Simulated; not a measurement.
# SnH4N2F2: the cost of one run

Computed with an electronic-structure code (DFT PBE, scalar-relativistic, plane waves, PAW, unless a step's input says otherwise).

**1. The system as given**

The structure is tetragonal, space group I4/mmm (No. 139). Conventional cell: a = 5.418 Å, b = 5.418 Å, c = 5.980 Å, α = 90.00°, β = 90.00°, γ = 90.00°. Sn (site symmetry 4/mmm) has 4 H at 1.53 Å and 2 F at 2.08 Å in its first shell of neighbours. Around H (site symmetry m2m) lie 1 Sn at 1.53 Å. N (site symmetry -4m2) is surrounded by 8 H at 2.46 Å and 4 F at 2.77 Å. F (site symmetry 4mm) has 1 F at 1.82 Å and 1 Sn at 2.08 Å in its first shell of neighbours.

Structure file:

```
Sn H N F
1.0
    -2.70896    2.70896    2.98978
     2.70896   -2.70896    2.98978
     2.70896    2.70896   -2.98978
Sn H N F
1 4 2 2
Direct
  0.00000 0.00000 0.00000
  0.19970 0.19970 0.39940
  0.19970 0.80030 0.00000
  0.80030 0.80030 0.60060
  0.80030 0.19970 0.00000
  0.75000 0.25000 0.50000
  0.25000 0.75000 0.50000
  0.34743 0.34743 0.00000
  0.65257 0.65257 0.00000
```

This is candidate A: Cs2PdI2Cl4 type (I4/mmm, No. 139).

(A quick probe on a coarse mesh, which set the mesh and smearing, is not shown.)

**3. Coarse relaxation (candidate A)**

Contents of input.yaml:

```yaml
crystal:
  lattice:
    - [-2.7089606334, 2.7089606334, 2.9897827355]
    - [2.7089606334, -2.7089606334, 2.9897827355]
    - [2.7089606334, 2.7089606334, -2.9897827355]
  atoms:
    - { symbol: Sn, position: [0.0, 0.0, 0.0] }
    - { symbol: H, position: [0.1997, 0.1997, 0.3994] }
    - { symbol: H, position: [0.1997, 0.8003, 0.0] }
    - { symbol: H, position: [0.8003, 0.8003, 0.6006] }
    - { symbol: H, position: [0.8003, 0.1997, 0.0] }
    - { symbol: "N", position: [0.75, 0.25, 0.5] }
    - { symbol: "N", position: [0.25, 0.75, 0.5] }
    - { symbol: F, position: [0.34743, 0.34743, 0.0] }
    - { symbol: F, position: [0.65257, 0.65257, 0.0] }
basis:
  ecutwfc: 420
kpoints:
  mp_grid: { grid: [4, 4, 4] }
hamiltonian:
  xc: pbe
scf:
  occupations: { method: gaussian, width: 0.1 }
  lower_state_search: "off"
output:
  forces: true
  stress: true
  eigenvalues: true
relax:
  adjacent_minimum: "off"
  f_tol: 0.04
  max_steps: 70
  cell: { stress_tol: 0.4 }
```

Run with:

```
$ dft run input.yaml --threads 1 --pin off --max-ram 2560MiB --backend cpu --events-out ev --progress --plain --runs-dir out
```

**Question.** How long does this run take on 1 thread of Arm Neoverse V1, shared host, and how much memory does it need?

About 32 s, with a peak of 0.36 GiB.
